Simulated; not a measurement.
# CH2NSn (SMILES N#[C][SnH2]): UMP2/def2-SVPD (core potential)

What is the vertical electron affinity of CH2NSn at UMP2/def2-SVPD (core potential)? 

Program for the calculation: unnamed code.

60 further runs of the same task are left out: 60 set aside as unsound or not needed. Runs told in other sessions of the task aren't counted.

### 1 Starting point

The species is CH2NSn (5 atoms), meant as a doublet with charge 0. SMILES: `N#[C][SnH2]`. The shape is that of a PBE0-D4/def2-TZVP optimisation.

Bond lengths: N1–C2 1.154 Å, C2–Sn3 2.115 Å, Sn3–H4 1.710 Å, Sn3–H5 1.710 Å. Angles: N1–C2–Sn3 175.8°, C2–Sn3–H4 105.7°, C2–Sn3–H5 105.7°, H4–Sn3–H5 113.6°.

### 2 A single-point energy at UMP2/def2-SVPD (core potential)

File run.yaml:

```yaml
crystal:
  periodic: [false, false, false]
  atoms:
    - {symbol: N, position_ang: [0.833800, -1.535700, 1.665600]}
    - {symbol: C, position_ang: [0.506000, -0.851500, 0.796000]}
    - {symbol: Sn, position_ang: [0.009600, 0.331100, -0.886300]}
    - {symbol: H, position_ang: [-1.648500, 0.038200, -1.184000]}
    - {symbol: H, position_ang: [0.349000, 1.944400, -0.432600]}
basis:
  gaussian: {orbitals: def2-SVPD}
total_charge: 0
magnetization: {spin_polarized: true, initial_magnetization: 1}
correlation: {method: mp2, frozen_orbitals: {C: 1, H: 0, "N": 1, Sn: 4}}
accuracy: high
```

Started as:

```
$ dft run run.yaml --threads 1 --pin off --max-ram 3480MiB --events-out events.jsonl --progress --plain --runs-dir runs
```

Log:

```text
Warning: RAYON_NUM_THREADS=1 ignored (pool sized by the plan → 1); use --threads N
Functional definition: HF
  name "HF"
  exchange = exact_x
  correlation = 0
1938 factors; integrals over basis functions are off by at most 2.8e-9 eV
mean field evaluation 1: about -8342.8172 eV, gradient 2.1e1 eV
mean field evaluation 2: about -8342.9201 eV, gradient 2.1e1 eV
mean field evaluation 4: about -8345.8783 eV, gradient 2.7e0 eV
mean field evaluation 8: about -8345.9798 eV, gradient 1.5e-1 eV
mean field evaluation 16: about -8345.9826 eV, gradient 1.0e-7 eV
mean field -8345.98258725 eV, -306.7092029712 hartree, gradient 2.2e-8 eV, S^2 0.771805; 2 other end points of the search recorded, 0 dependent functions left out
6 core orbitals not correlated: weight in the atoms' cores, before any rotation towards them, 1.000 or more for the frozen orbitals, at most 0.000 for the correlated occupied ones
reference -8345.98258725 eV, -306.7092029712 hartree; 13, 12 occupied and 69, 70 virtual orbitals, 1938 factors
second order -10.63526983 eV of doubles, -0.00000000 eV of singles
Total energy: -8356.61785708 eV, -307.1000419286 hartree
```

It took 5.1 s on 1 thread of Arm Neoverse V2, shared host; peak memory 0.31 GiB.

### 3 The singlet anion

File input.yaml:

```yaml
crystal:
  periodic: [false, false, false]
  atoms:
    - {symbol: "N", position_ang: [0.833800, -1.535700, 1.665600]}
    - {symbol: C, position_ang: [0.506000, -0.851500, 0.796000]}
    - {symbol: Sn, position_ang: [0.009600, 0.331100, -0.886300]}
    - {symbol: H, position_ang: [-1.648500, 0.038200, -1.184000]}
    - {symbol: H, position_ang: [0.349000, 1.944400, -0.432600]}
basis:
  gaussian: {orbitals: def2-SVPD}
total_charge: -1
correlation: {method: mp2, frozen_orbitals: {C: 1, H: 0, "N": 1, Sn: 4}}
accuracy: high
```

Started as:

```
$ dft run input.yaml --threads 1 --pin off --max-ram 3480MiB --events-out events.jsonl --progress --plain --runs-dir runs
```

Log:

```text
Warning: RAYON_NUM_THREADS=1 ignored (pool sized by the plan → 1); use --threads N
[... 4 set-up lines as earlier in the session ...]
1938 factors; integrals over basis functions are off by at most 2.8e-9 eV
mean field evaluation 1: about -8345.2652 eV, gradient 2.1e1 eV
mean field evaluation 2: about -8345.3460 eV, gradient 2.1e1 eV
mean field evaluation 4: about -8347.0379 eV, gradient 3.7e0 eV
mean field evaluation 8: about -8347.0939 eV, gradient 7.6e-4 eV
mean field -8347.09394195 eV, -306.7500445031 hartree, gradient 7.2e-8 eV, S^2 0.000000; 0 other end points of the search recorded, 0 dependent functions left out
6 core orbitals not correlated: weight in the atoms' cores, before any rotation towards them, 1.000 or more for the frozen orbitals, at most 0.000 for the correlated occupied ones
reference -8347.09394195 eV, -306.7500445031 hartree; 13, 13 occupied and 69, 69 virtual orbitals, 1938 factors
second order -11.35686002 eV of doubles, -0.00000000 eV of singles
Total energy: -8358.45080197 eV, -307.1674014109 hartree
```

Run time: 3 s. Hardware: 1 thread of Arm Neoverse V2, shared host; peak memory 0.24 GiB.

### 4 Outcome

Level: UMP2/def2-SVPD (core potential), 6 core orbitals frozen.

| quantity | value |
| --- | --- |
| doublet CH2NSn: total energy | -307.10004 Eh |
| doublet CH2NSn: correlation energy (6 core orbitals frozen) | -390.8 mEh |
| doublet CH2NSn: ⟨S²⟩ of the reference determinant | 0.772 |
| singlet anion: total energy | -307.16740 Eh |
| singlet anion: correlation energy (6 core orbitals frozen) | -417.4 mEh |
| vertical electron affinity (to the singlet anion) | 1.833 eV |

At fixed nuclei the extra electron is bound by 1.83 eV (42 kcal/mol).
